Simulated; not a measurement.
# K: structure types compared, part 3 of 3

Aim: relax 2 candidate structures of K by the same steps and rank them by energy.

DFT r2SCAN, scalar-relativistic, plane waves, PAW. Earlier steps stand in the parts before.

### Step 7. Relaxation repeated (candidate B)

Input file input.yaml:

```yaml
crystal:
  lattice:
    - [0.0, 4.8323481487, 4.8323481487]
    - [4.8323481487, 0.0, 4.8323481487]
    - [4.8323481487, 4.8323481487, 0.0]
  atoms:
    - { symbol: K, position: [0.5, 0.5, 0.5] }
    - { symbol: K, position: [0.75, 0.75, 0.75] }
basis:
  ecutwfc: 500
kpoints:
  mp_grid: { grid: [10, 10, 10] }
hamiltonian:
  xc: r2scan
scf:
  occupations: { method: gaussian, width: 0.1 }
output:
  forces: true
  stress: true
  eigenvalues: true
relax:
  adjacent_minimum: "off"
  f_tol: 0.01
  max_steps: 80
  cell: { stress_tol: 0.05 }
```

Standard output, shortened:

```text
Warning: RAYON_NUM_THREADS=1 ignored (pool sized by the plan → 1); use --threads N
[...]
Pseudopotentials: kind: paw
Pseudopotential: K, paw, valence charge 9, recommended cutoff 500 eV (meta_gga), K.paw
Functional definition: r2SCAN
[...]
Crystal: 2 atoms, lattice volume = 225.686 Å³
Basis set: ecut = 500 eV, 5769 PW (Γ), exchange–correlation on 200×200×200 points (64 copies of the dense FFT grid, shifted against one another)
[...]
--- Relaxed structure (1 steps of the walk, 1 accepted, 1 SCFs on fresh bases) ---
  F+E_penalty+E_count = -3084.27596766 eV   max|allowed force component| = 2.891e-18 eV/Å   (the final SCF, on the basis selected at the relaxed cell)
  cell:  # Å, volume = 225.6860 Å³
    - [0.0, 4.8323481487, 4.8323481487]
    - [4.8323481487, 0.0, 4.8323481487]
    - [4.8323481487, 4.8323481487, 0.0]
  atoms:
    - { symbol: K, position: [0.5, 0.5, 0.5] }
    - { symbol: K, position: [0.75, 0.75, 0.75] }
```

It took 21 s on 1 thread of an x86-64 CPU, shared host; peak memory 1.1 GiB.

The steps of the relaxation:

```
step  E - E(step 1) (eV/cell)  largest force component (eV/Å)  pressure (GPa)  volume (Å³)
   1                   0.0000                          0.0000            0.00       225.69
   2                   0.0000                          0.0000            0.00       225.69
```

Step 1 is the start. Step 2 repeats the geometry before it on a plane-wave basis chosen anew for that cell, so its energy need not be comparable with the rows above.

Lengths and angles in the start's conventional setting:

|  | before | after | change |
| --- | --- | --- | --- |
| a (Å) | 9.665 | 9.665 | 0.0 % |
| b (Å) | 9.665 | 9.665 | 0.0 % |
| c (Å) | 9.665 | 9.665 | 0.0 % |
| volume (Å³/atom) | 112.84 | 112.84 | 0.0 % |
| shortest distance (Å) | 4.185 | 4.185 | 0.0 % |
| space group (0.01 Å) | Fd-3m | Fd-3m | same |

The run keeps the 48 symmetry operations of the start, so it could not have lowered the symmetry.

### Step 8. Ranking

This closing draws on all 3 parts.

```
candidate                              start  space group at the end  atoms  volume (Å³/atom)  energy above the lowest (meV/atom)  gap on the mesh (eV)
        A  beta-tin type (I4_1/amd, No. 141)                I4_1/amd      2             78.56                                 0.0                  0.00
        B      diamond type (Fd-3m, No. 227)                   Fd-3m      2            112.84                               276.8                  0.00
```

A (I4_1/amd) is lowest, 277 meV/atom under B. Other structures, not tried here, may lie lower.
